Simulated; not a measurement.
# ScInS3: what a guessed cell relaxes into, part 2 of 2

Aim: relax a trial structure of ScInS3 and see where it ends.

DFT PBE, scalar-relativistic, plane waves, PAW.

## Step 4: Final relaxation

input.yaml reads:

```yaml
crystal:
  lattice:
    - [4.88425877, 0.0, 0.0]
    - [0.0, 4.88425877, 0.0]
    - [0.0, 0.0, 4.88425877]
  atoms:
    - { symbol: Sc, position: [0.5, 0.5, 0.5] }
    - { symbol: In, position: [0.0, 0.0, 0.0] }
    - { symbol: S, position: [0.5, 0.0, 0.0] }
    - { symbol: S, position: [0.0, 0.5, 0.0] }
    - { symbol: S, position: [0.0, 0.0, 0.5] }
basis:
  ecutwfc: 420
kpoints:
  mp_grid: { grid: [8, 8, 8] }
hamiltonian:
  xc: pbe
scf:
  occupations: { method: gaussian, width: 0.1 }
output:
  forces: true
  stress: true
  eigenvalues: true
  write_density: true
  write_potential: true
  elf: true
  volumetric_format: npy
relax:
  adjacent_minimum: "off"
  f_tol: 0.01
  max_steps: 80
  cell: { stress_tol: 0.05 }
```

On the command line:

```sh
$ dft run input.yaml --threads 1 --pin off --max-ram 2048MiB --backend cpu --events-out ev --progress --plain --runs-dir out
```

Log:

```text
Warning: RAYON_NUM_THREADS=1 ignored (pool sized by the plan → 1); use --threads N
Engine: dft, aarch64-unknown-linux-gnu
Pseudopotentials: kind: paw
Pseudopotential: Sc, paw, valence charge 11, recommended cutoff 420 eV (normal), Sc.paw
Pseudopotential: In, paw, valence charge 13, recommended cutoff 420 eV (normal), In.paw
Pseudopotential: S, paw, valence charge 6, recommended cutoff 420 eV (normal), S.paw
Functional definition: PBE
  parameter kappa = 0.804
  parameter beta = 0.06672455060314922
  exchange = pbe_x(kappa = kappa, mu = beta*pi^2/3)
  correlation = pbe_c(beta = beta)
Crystal: 5 atoms, lattice volume = 116.519 Å³
Basis set: ecut = 420 eV, 2301 PW (Γ), exchange–correlation on 72×72×72 points (8 copies of the dense FFT grid, shifted against one another)
Bands: 26, of which v1, the nominal top of the filled ones, is band 21 counted from 1 (20 counted from 0)
Symmetry: 48 space group operations
Space group: Pm-3m (ITA 221), of the structure as read, at distance tolerance 4.9e-5 Å
k-points: 35 of 512
Non-local potential: Sc, projectors of the file, l = 0: 3, l = 1: 2, l = 2: 3, l = 3: 1
Non-local potential: In, projectors of the file, l = 0: 2, l = 1: 2, l = 2: 2, l = 3: 2
Non-local potential: S, projectors of the file, l = 0: 2, l = 1: 2, l = 2: 2
PAW form: soft (Blöchl's): semilocal exchange-correlation on the pseudo side does not see the compensation charge
PAW one-centre angular grid: Sc, 590 points (default); XC on 64 Gauss nodes
PAW one-centre angular grid: In, 590 points (default); XC on 64 Gauss nodes
PAW one-centre angular grid: S, 110 points (default); XC on 64 Gauss nodes
Initial density: superposition of atomic densities (neutral atoms: chi_scale 0, normalization atom), corrected by the library's trained network
Initial wavefunctions: pseudopotential atomic-orbital guess
Functional: x = pbe(κ = 0.804, μ = 0.2195149727645171), c = pbe(β = 0.06672455060314922)
SCF iter   1: F=—  HF=-10440.592011 eV  |F-HF|=—  |Δ(HF+E_count)|=         —  Δρ=3.42e-3  dr2=1.16e-2  ethr=1.77e-3  ⟨swp⟩=5.7  Hψ=4132  notcnv=0
preconditioner: auto → Kerker (q_TF=auto, 2.302 Å⁻¹)  [metal: Δε(μ)=0.055 eV  Ē_g=8.423 eV  σ=0.100 eV  W_gap=0.29  n_scr=26 (ndim 8)  ℏωp=20.1 eV  f_vac=0.000  D(μ)=0.98/eV (n_scr^D=0)]
SCF iter   2: F=—  HF=-10440.590399 eV  |F-HF|=—  |Δ(HF+E_count)|=   1.61e-3  Δρ=1.91e-3  dr2=4.25e-3  ethr=2.77e-5  ⟨swp⟩=1.1  Hψ=1203  notcnv=0
SCF iter   3: F=—  HF=-10440.589796 eV  |F-HF|=—  |Δ(HF+E_count)|=   6.04e-4  Δρ=2.11e-4  dr2=7.00e-5  ethr=1.01e-5  ⟨swp⟩=2.0  Hψ=1265  notcnv=0
SCF iter   4: F=—  HF=-10440.590058 eV  |F-HF|=—  |Δ(HF+E_count)|=   2.62e-4  Δρ=8.71e-5  dr2=9.87e-6  ethr=1.67e-7  ⟨swp⟩=2.2  Hψ=1391  notcnv=0
SCF iter   5: F=—  HF=-10440.590059 eV  |F-HF|=—  |Δ(HF+E_count)|=   6.70e-7  Δρ=1.49e-5  dr2=4.81e-7  ethr=2.35e-8  ⟨swp⟩=2.3  Hψ=1400  notcnv=0
SCF iter   6: F=-10440.590059 eV  HF=-10440.590059 eV  |F-HF|=3.10e-8  |Δ(HF+E_count)|=   4.82e-8  Δρ=5.22e-6  dr2=4.66e-8  ethr=2.38e-10  ⟨swp⟩=10.5  Hψ=6518  notcnv=0
SCF 1 converged in 6 iterations: F = -10440.590059 eV  dr2 = 4.66e-8
relax step   1: F+E_penalty+E_count = -10440.59005867 eV  Δ(F+E_penalty+E_count) = +0.000e0 eV  max|allowed force component| = 9.489e-29 eV/Å  Δτ_max = 0.0000 Å  P = +2.193 GPa  Ω = 116.519 Å³  (6 SCF iters, dr2 threshold 1.00e-7 eV, accepted)
Crystal: 5 atoms, lattice volume = 120.363 Å³
Basis set: ecut = 420 eV, 2373 PW (Γ), exchange–correlation on 72×72×72 points (8 copies of the dense FFT grid, shifted against one another)
Initial density: handed on by an earlier stage of this run
Initial wavefunctions: those handed on with the density
iter 1 solved again at ethr=4.47e-6 eV; its pass at ethr=3.10e-3 eV (dr2=1.88e-3 eV) is discarded
SCF iter   1: F=—  HF=-10440.614224 eV  |F-HF|=—  |Δ(HF+E_count)|=         —  Δρ=1.12e-3  dr2=1.67e-3  ethr=4.47e-6  ⟨swp⟩=2.3  Hψ=5270  notcnv=0
preconditioner: auto → Kerker (q_TF=auto, 2.289 Å⁻¹)  [metal: Δε(μ)=0.074 eV  Ē_g=8.235 eV  σ=0.100 eV  W_gap=0.35  n_scr=26 (ndim 8)  ℏωp=19.7 eV  f_vac=0.000  D(μ)=1.00/eV (n_scr^D=0)]
SCF iter   2: F=—  HF=-10440.613966 eV  |F-HF|=—  |Δ(HF+E_count)|=   2.58e-4  Δρ=6.23e-4  dr2=5.16e-4  ethr=3.98e-6  ⟨swp⟩=1.0  Hψ=910  notcnv=0
SCF iter   3: F=—  HF=-10440.613914 eV  |F-HF|=—  |Δ(HF+E_count)|=   5.25e-5  Δρ=9.58e-5  dr2=1.11e-5  ethr=1.23e-6  ⟨swp⟩=2.0  Hψ=1322  notcnv=0
SCF iter   4: F=—  HF=-10440.614208 eV  |F-HF|=—  |Δ(HF+E_count)|=   2.94e-4  Δρ=2.96e-5  dr2=1.14e-6  ethr=2.65e-8  ⟨swp⟩=2.9  Hψ=1570  notcnv=0
iter 5 did not close the SCF: its close was put off for the readings that it lacked (scf_convergence_deferred on its scf_iter line)
SCF iter   5: F=-10440.614209 eV  HF=-10440.614209 eV  |F-HF|=1.52e-8  |Δ(HF+E_count)|=   1.16e-6  Δρ=7.57e-6  dr2=1.18e-7  ethr=2.72e-9  ⟨swp⟩=2.1  Hψ=1363  notcnv=0
SCF iter   6: F=-10440.614209 eV  HF=-10440.614209 eV  |F-HF|=5.56e-9  |Δ(HF+E_count)|=   5.56e-8  Δρ=2.32e-6  dr2=1.22e-8  ethr=2.80e-10  ⟨swp⟩=6.1  Hψ=5763  notcnv=0
SCF 2 converged in 6 iterations: F = -10440.614209 eV  dr2 = 1.22e-8
relax step   2: F+E_penalty+E_count = -10440.61420924 eV  Δ(F+E_penalty+E_count) = -2.415e-2 eV  max|allowed force component| = 1.260e-29 eV/Å  Δτ_max = 0.0000 Å  P = -0.053 GPa  Ω = 120.363 Å³  energy of the carried Pulay correction = -7.545e-4 eV  (6 SCF iters, dr2 threshold 5.00e-7 eV, accepted)
Crystal: 5 atoms, lattice volume = 120.269 Å³
iter 1 solved again at ethr=2.82e-9 eV; its pass at ethr=3.10e-3 eV (dr2=1.18e-6 eV) is discarded
SCF iter   1: F=—  HF=-10440.613958 eV  |F-HF|=—  |Δ(HF+E_count)|=         —  Δρ=2.97e-5  dr2=1.18e-6  ethr=2.82e-9  ⟨swp⟩=2.1  Hψ=4651  notcnv=0
preconditioner: auto → Kerker (q_TF=auto, 2.289 Å⁻¹)  [metal: Δε(μ)=0.081 eV  Ē_g=8.244 eV  σ=0.100 eV  W_gap=0.38  n_scr=26 (ndim 8)  ℏωp=19.7 eV  f_vac=0.000  D(μ)=0.98/eV (n_scr^D=0)]
SCF iter   2: F=—  HF=-10440.614244 eV  |F-HF|=—  |Δ(HF+E_count)|=   2.85e-4  Δρ=1.50e-5  dr2=2.76e-7  ethr=2.81e-9  ⟨swp⟩=2.2  Hψ=1497  notcnv=0
SCF iter   3: F=—  HF=-10440.614244 eV  |F-HF|=—  |Δ(HF+E_count)|=   2.41e-8  Δρ=3.30e-6  dr2=1.38e-8  ethr=6.56e-10  ⟨swp⟩=2.3  Hψ=1256  notcnv=0
iter 4 did not close the SCF: its close was put off for the readings that it lacked (scf_convergence_deferred on its scf_iter line)
SCF iter   4: F=-10440.614244 eV  HF=-10440.614244 eV  |F-HF|=3.44e-10  |Δ(HF+E_count)|=   4.55e-9  Δρ=6.16e-7  dr2=3.75e-10  ethr=3.29e-11  ⟨swp⟩=2.0  Hψ=1328  notcnv=0
iter 5 did not close the SCF: its close was put off for the readings that it lacked (scf_convergence_deferred on its scf_iter line)
SCF iter   5: F=-10440.614244 eV  HF=-10440.614244 eV  |F-HF|=2.36e-11  |Δ(HF+E_count)|=  4.33e-10  Δρ=1.34e-7  dr2=4.84e-11  ethr=1.00e-12  ⟨swp⟩=2.1  Hψ=1280  notcnv=0
SCF iter   6: F=-10440.614244 eV  HF=-10440.614244 eV  |F-HF|=7.28e-12  |Δ(HF+E_count)|=  9.09e-12  Δρ=3.67e-8  dr2=3.56e-12  ethr=1.00e-12  ⟨swp⟩=4.0  Hψ=3807  notcnv=0
SCF 3 converged in 6 iterations: F = -10440.614244 eV  dr2 = 3.56e-12
relax step   3: F+E_penalty+E_count = -10440.61424379 eV  Δ(F+E_penalty+E_count) = -3.455e-5 eV  max|allowed force component| = 3.517e-30 eV/Å  Δτ_max = 0.0000 Å  P = -0.003 GPa  Ω = 120.269 Å³  energy of the carried Pulay correction = -7.364e-4 eV  (6 SCF iters, accepted)
Initial wavefunctions: pseudopotential atomic-orbital guess (no wavefunctions were taken with the density)
iter 1 solved again at ethr=1.26e-7 eV; its pass at ethr=3.10e-3 eV (dr2=5.30e-5 eV) is discarded
SCF iter   1: F=—  HF=-10440.614679 eV  |F-HF|=—  |Δ(HF+E_count)|=         —  Δρ=4.33e-5  dr2=3.69e-7  ethr=1.26e-7  ⟨swp⟩=3.1  Hψ=6358  notcnv=0
SCF iter   2: F=—  HF=-10440.614966 eV  |F-HF|=—  |Δ(HF+E_count)|=   2.87e-4  Δρ=2.15e-5  dr2=8.58e-8  ethr=8.79e-10  ⟨swp⟩=2.0  Hψ=1501  notcnv=0
SCF iter   3: F=—  HF=-10440.614966 eV  |F-HF|=—  |Δ(HF+E_count)|=   4.01e-7  Δρ=4.29e-6  dr2=9.34e-9  ethr=2.04e-10  ⟨swp⟩=2.5  Hψ=1618  notcnv=0
SCF iter   4: F=—  HF=-10440.614966 eV  |F-HF|=—  |Δ(HF+E_count)|=   8.73e-9  Δρ=4.28e-7  dr2=5.63e-10  ethr=2.22e-11  ⟨swp⟩=2.0  Hψ=1354  notcnv=0
SCF iter   5: F=—  HF=-10440.614966 eV  |F-HF|=—  |Δ(HF+E_count)|=  1.02e-10  Δρ=1.65e-7  dr2=1.40e-10  ethr=1.34e-12  ⟨swp⟩=2.3  Hψ=1263  notcnv=0
SCF iter   6: F=-10440.614966 eV  HF=-10440.614966 eV  |F-HF|=7.28e-12  |Δ(HF+E_count)|=  2.55e-11  Δρ=3.77e-8  dr2=3.72e-12  ethr=1.00e-12  ⟨swp⟩=5.9  Hψ=3888  notcnv=0
SCF 4 converged in 6 iterations: F = -10440.614966 eV  dr2 = 3.72e-12
relax step   4: F+E_penalty+E_count = -10440.61496638 eV  Δ(F+E_penalty+E_count) = -7.226e-4 eV  max|allowed force component| = 9.177e-30 eV/Å  Δτ_max = 0.0000 Å  P = -0.005 GPa  Ω = 120.269 Å³  stress off target by 4.77e-3 GPa  SCF on the basis re-selected at this cell (its energy is not comparable with the rows above)  (6 SCF iters)
basis re-selected at this cell: Δ(F+E_penalty+E_count) = -7.226e-4 eV, ΔP = -0.002 GPa vs the last step (what re-selecting the basis moved, of the pressure what is left beyond the Pulay correction that the steps carried, after the strain that the cell walked since its last selection, with what the two solves' SCF thresholds leave and, on support functions, any second-order correction that the steps lacked; it is no measure of the basis error at this ecutwfc). This SCF's stress stands 4.77e-3 GPa from its target on what of the cell is left free (relax.cell.stress_tol is 5.00e-2 GPa) and its largest allowed force component is 9.18e-30 eV/Å (relax.f_tol is 1.00e-2 eV/Å): within both
SCF converged after 6 iterations
Free energy (F): -10440.614966 eV
Harris-Foulkes:  -10440.614966 eV  (|F-HF|=7.28e-12)
Internal energy: -10440.610050 eV  (E = F + TS)
E sigma→0 (E₀):  -10440.612508 eV
Entropy (-TS):   -0.004917 eV (-0.983 meV/atom)
Fermi energy:    6.539776 eV
--- Per-component energies (eV) ---
  E_band       = -266.326208
  E_kinetic    = 820.007731
  E_local      = -2719.227324  (includes V_loc(G=0)·N_el)
  E_nonlocal   = 537.405413
  E_hartree    = 1010.489161
  E_xc         = -608.203291
  E_vxc        = -487.271090  (∫ρ·V_xc dr)
  E_paw        = -6913.946031  (= ΣΔE_a)
  E_vpaw       = -438.219237  (= ΣTr[D̂ρ^β])
  E_aug_tail   = 0.000041  (compensation charges beyond the density's cutoff)
  E_ewald      = -2567.135749
  E_smearing   = -0.004917  (= −TS)
  E_closure    = 0.000000  (closes the sum)
  Σ components = -10440.614966   (vs F -10440.614966, Δ=0.00e0)
--- Forces (eV/Å), atoms counted from 1 ---
  atom   1  Sc     0.00000000     0.00000000     0.00000000
  atom   2  In     0.00000000    -0.00000000    -0.00000000
  atom   3  S     -0.00000000     0.00000000     0.00000000
  atom   4  S      0.00000000    -0.00000000    -0.00000000
  atom   5  S      0.00000000     0.00000000     0.00000000
  max |Σ_I F_I| component: 1.20e-29 eV/Å
--- Stress (GPa, compression-positive) ---
       -0.004769      -0.000000      -0.000000
       -0.000000      -0.004769      -0.000000
       -0.000000      -0.000000      -0.004769
  P = ⅓ Tr σ = -0.0048 GPa (-0.048 kbar)
--- Band table (eV; the first three rows and the last of 35) ---
  k-point 0: bands = ["-45.3169", "-23.8321", "-23.8321", "-23.8321", "-8.1045", "-8.1045", "-7.3829", "-7.3829", "-7.3829", "-6.8526", "-3.8075", "-3.8075", "1.9454", "1.9454", "1.9454", "5.4798", "5.4798", "5.4798", "5.7226", "5.7226", "5.7226", "5.7298", "6.7771", "6.7771", "6.9044", "6.9044"]
  k-point 1: bands = ["-45.3169", "-23.8323", "-23.8321", "-23.8321", "-8.1040", "-8.0753", "-7.3845", "-7.3845", "-7.3829", "-6.7957", "-3.9974", "-3.8030", "1.9866", "1.9866", "2.0091", "5.2238", "5.2864", "5.3722", "5.3722", "5.6632", "5.6632", "6.1851", "6.8233", "6.9095", "6.9678", "7.0357"]
  k-point 2: bands = ["-45.3169", "-23.8327", "-23.8321", "-23.8321", "-8.1027", "-8.0069", "-7.3882", "-7.3882", "-7.3827", "-6.6149", "-4.4779", "-3.7921", "2.0932", "2.0932", "2.1847", "4.5332", "4.9468", "5.1359", "5.1359", "5.5360", "5.5360", "6.8806", "6.9217", "7.1424", "7.2960", "7.3170"]
  k-point 34: bands = ["-45.3169", "-23.8331", "-23.8331", "-23.8331", "-7.6958", "-7.6958", "-7.4050", "-7.4050", "-7.4050", "-5.3428", "-5.3428", "-5.3428", "-1.3071", "3.1666", "3.1666", "3.1666", "6.4513", "6.4513", "6.7094", "6.7094", "6.7094", "7.0097", "7.0097", "7.0097", "7.1495", "7.1495"]
--- Relaxed structure (3 steps of the walk, 3 accepted, 1 SCFs on fresh bases) ---
  F+E_penalty+E_count = -10440.61496638 eV   max|allowed force component| = 9.177e-30 eV/Å   (the final SCF, on the basis selected at the relaxed cell)
  cell:  # Å, volume = 120.2694 Å³
    - [4.936112397691565, 1.163582674733955e-34, 5.1358131850326295e-34]
    - [1.163582674733955e-34, 4.936112397691565, 0.0]
    - [5.1358131850326295e-34, -4.012354050806742e-36, 4.936112397691565]
  atoms:
    - { symbol: Sc, position: [0.5, 0.5, 0.5] }
    - { symbol: In, position: [-4.994639673626334e-35, 2.4387889031502628e-36, 2.3412373470137808e-36] }
    - { symbol: S, position: [0.5, 1.9313397795126206e-47, 1.8483452739664779e-37] }
    - { symbol: S, position: [-3.943136584422711e-36, 0.5, 1.8483452739665054e-37] }
    - { symbol: S, position: [-3.943136584423392e-36, 1.026858485611163e-37, 0.5] }
```

Run time: 24 s. Hardware: 1 thread of Arm Neoverse V2, shared host; peak memory 0.44 GiB.

Step by step:

| step | E - E(step 1) (eV/cell) | largest force component (eV/Å) | pressure (GPa) | volume (Å³) |
| --- | --- | --- | --- | --- |
| 1 | 0.0000 | 0.0000 | 2.19 | 116.52 |
| 2 | -0.0241 | 0.0000 | -0.05 | 120.36 |
| 3 | -0.0242 | 0.0000 | 0.00 | 120.27 |
| 4 | -0.0249 | 0.0000 | 0.00 | 120.27 |

Step 1 is the start. Step 4 repeats the geometry before it on a plane-wave basis chosen anew for that cell, so its energy need not be comparable with the rows above.

|  | before | after | change |
| --- | --- | --- | --- |
| a (Å) | 4.884 | 4.936 | +1.1 % |
| b (Å) | 4.884 | 4.936 | +1.1 % |
| c (Å) | 4.884 | 4.936 | +1.1 % |
| volume (Å³/atom) | 23.30 | 24.05 | +3.2 % |
| shortest distance (Å) | 2.442 | 2.468 | +1.1 % |
| space group (0.01 Å) | Pm-3m | Pm-3m | same |

The run keeps the 48 symmetry operations of the start, so it could not have lowered the symmetry.

Density in a lattice plane of the grid's cell (edges 4.94 and 4.94 Å, at 0.000 of the third edge), which holds In and S.

Values in e/Å³, 12 rows by 12 columns:
```
 6.78  3.61  0.73  0.37  0.71  1.10  0.97  1.10  0.71  0.37  0.73  3.61
 1.22  0.73  0.27  0.19  0.33  0.63  0.80  0.63  0.33  0.19  0.27  0.73
 0.48  0.37  0.19  0.11  0.13  0.20  0.24  0.20  0.13  0.11  0.19  0.37
 0.92  0.71  0.33  0.13  0.07  0.07  0.07  0.07  0.07  0.13  0.33  0.71
 0.93  1.10  0.63  0.20  0.07  0.04  0.03  0.04  0.07  0.20  0.63  1.10
 0.07  0.97  0.80  0.24  0.07  0.03  0.02  0.03  0.07  0.24  0.80  0.97
 0.93  1.10  0.63  0.20  0.07  0.04  0.03  0.04  0.07  0.20  0.63  1.10
 0.92  0.71  0.33  0.13  0.07  0.07  0.07  0.07  0.07  0.13  0.33  0.71
 0.48  0.37  0.19  0.11  0.13  0.20  0.24  0.20  0.13  0.11  0.19  0.37
 1.22  0.73  0.27  0.19  0.33  0.63  0.80  0.63  0.33  0.19  0.27  0.73
 6.78  3.61  0.73  0.37  0.71  1.10  0.97  1.10  0.71  0.37  0.73  3.61
13.18  6.78  1.22  0.48  0.92  0.93  0.07  0.93  0.92  0.48  1.22  6.78
```
Columns run along the first of these edges and rows up along the second, over one cell in 12 and 12 even steps from the bottom left corner. Atoms in the plane (fractional): In at (1.00, 0.00), S at (0.50, 0.00), S at (1.00, 0.50).

ELF in the same plane.

Ten even steps from ' ' (0.00) to '@' (0.86):
```
      ..::::==%%@@@@**--..--**@@@@%%==::::..    
  ....::::::==##@@@@@@######@@@@@@##==::::::....
::::::::....--++%%@@@@@@@@@@@@@@%%++--....::::::
::::::........--**%%@@@@@@@@@@%%**--........::::
======--::......::++##%%%%%%##++::......::--====
%%%%%%##++--......::--++++++--::......--++##%%%%
@@@@@@@@%%**--..    ..::::::..    ..--**%%@@@@@@
##%%@@@@@@%%**--..              ..--**%%@@@@@@%%
..::##@@@@@@%%++::..          ..::++%%@@@@@@##::
    ++@@@@@@%%**--..          ..--**%%@@@@@@++  
..::##@@@@@@%%++::..          ..::++%%@@@@@@##::
##%%@@@@@@%%**--..              ..--**%%@@@@@@%%
@@@@@@@@%%**--..    ..::::::..    ..--**%%@@@@@@
%%%%%%##++--......::--++++++--::......--++##%%%%
======--::......::++##%%%%%%##++::......::--====
::::::........--**%%@@@@@@@@@@%%**--........::::
::::::::....--++%%@@@@@@@@@@@@@@%%++--....::::::
  ....::::::==##@@@@@@######@@@@@@##==::::::....
      ..::::==%%@@@@**--..--**@@@@%%==::::..    
      ..::::==%%@@%%++..  ..++%%@@%%==::::..    
```
Columns run along the first of these edges and rows up along the second, over one cell in 24 and 20 even steps from the bottom left corner. Atoms in the plane (fractional): In at (1.00, 0.00), S at (0.50, 0.00), S at (1.00, 0.50).

Both are smooth fields of the valence electrons: close to the nuclei they are not physical.

Maxima of ELF outside the ion cores: 0.87 in the shell around S, 0.8 Å from S.

## Step 5: Changing settings: ecutrho_ratio 4, mp_grid.shift [0.5, 0.5, 0.5], xc pbesol, ecutwfc left out

input.yaml reads:

```yaml
crystal:
  lattice:
    - [4.9361123977, 0.0, 0.0]
    - [0.0, 4.9361123977, 0.0]
    - [0.0, 0.0, 4.9361123977]
  atoms:
    - { symbol: Sc, position: [0.5, 0.5, 0.5] }
    - { symbol: In, position: [0.0, 0.0, 0.0] }
    - { symbol: S, position: [0.5, 0.0, 0.0] }
    - { symbol: S, position: [0.0, 0.5, 0.0] }
    - { symbol: S, position: [0.0, 0.0, 0.5] }
basis:
  ecutrho_ratio: 4
kpoints:
  mp_grid: { grid: [8, 8, 8], shift: [0.5, 0.5, 0.5] }
hamiltonian:
  xc: pbesol
scf:
  occupations: { method: gaussian, width: 0.1 }
output:
  forces: true
  eigenvalues: true
  stress: true
```

On the command line:

```sh
$ dft run input.yaml --threads 1 --pin off --max-ram 2048MiB --backend cpu --events-out ev --progress --plain --runs-dir out
```

Log (excerpt; [...] marks lines left out):

```text
Warning: RAYON_NUM_THREADS=1 ignored (pool sized by the plan → 1); use --threads N
[...]
[... 4 set-up lines as earlier in the session ...]
Functional definition: PBEsol
[...]
Crystal: 5 atoms, lattice volume = 120.269 Å³
Basis set: ecut = 420 eV, 2373 PW (Γ), exchange–correlation on 72×72×72 points (8 copies of the dense FFT grid, shifted against one another)
Bands: 26, of which v1, the nominal top of the filled ones, is band 21 counted from 1 (20 counted from 0)
[... 2 set-up lines as earlier in the session ...]
k-points: 20 of 512
[...]
SCF iter   1: F=—  HF=-10292.401383 eV  |F-HF|=—  |Δ(HF+E_count)|=         —  Δρ=6.52e-3  dr2=7.56e-2  ethr=1.77e-3  ⟨swp⟩=5.8  Hψ=2362  notcnv=0
[...]
SCF iter   6: F=-10292.383127 eV  HF=-10292.383127 eV  |F-HF|=2.38e-10  |Δ(HF+E_count)|=   9.66e-8  Δρ=3.86e-6  dr2=3.13e-8  ethr=2.38e-10  ⟨swp⟩=6.8  Hψ=2249  notcnv=0
[...]
SCF converged after 6 iterations
Free energy (F): -10292.383127 eV
[...]
E sigma→0 (E₀):  -10292.379673 eV
Entropy (-TS):   -0.006907 eV (-1.381 meV/atom)
Fermi energy:    6.474205 eV
[...]
--- Forces (eV/Å), atoms counted from 1 ---
  atom   1  Sc     0.00000000     0.00000000    -0.00000000
  atom   2  In    -0.00000000     0.00000000    -0.00000000
  atom   3  S      0.00000000    -0.00000000     0.00000000
  atom   4  S      0.00000000    -0.00000000     0.00000000
  atom   5  S      0.00000000     0.00000000    -0.00000000
[...]
--- Stress (GPa, compression-positive) ---
       -2.662817      -0.000000       0.000000
        0.000000      -2.662817       0.000000
        0.000000       0.000000      -2.662817
  P = ⅓ Tr σ = -2.6628 GPa (-26.628 kbar)
--- Band table (eV; the first three rows and the last of 20) ---
[... band rows left out ...]
[...]
```

It took 3.1 s on 1 thread of Arm Neoverse V2, shared host; peak memory 0.39 GiB.

```csv
run,ending,energy change,pressure (GPa),gap (eV),force (eV/Å),cycles,time
step 4,converged,-,0.0,0.00,0.00,-,24 s
variant,converged,not comparable,-2.7,0.00,0.00,6,3.1 s
```

Total energies don't compare across a change of functional; the pressure goes from 0.0 to -2.7 GPa. The k-point mesh changed too.

## Step 6: Results

What follows sums up all 2 parts. Changes of volume or cell count from the first structure of part 1.

| quantity | value |
| --- | --- |
| symmetry at the end (tolerance 0.05 Å) | space group Pm-3m (No. 221) |
| conventional cell | a = 4.936 Å, b = 4.936 Å, c = 4.936 Å, α = 90.00°, β = 90.00°, γ = 90.00° |
| volume | 24.05 Å³/atom |
| energy over the elements | -0.16 eV/atom |
| gap on the mesh | none (metal) |

**Reading.** The space group Pm-3m (No. 221) is kept, and the volume per atom grows by 3.2 % from the first guess. It lies below the elements, which doesn't yet make it stable: competing phases were not computed in this session. No finished test with a distortion of lower symmetry is shown, so the end may be a saddle point. Other magnetic orders were not searched.
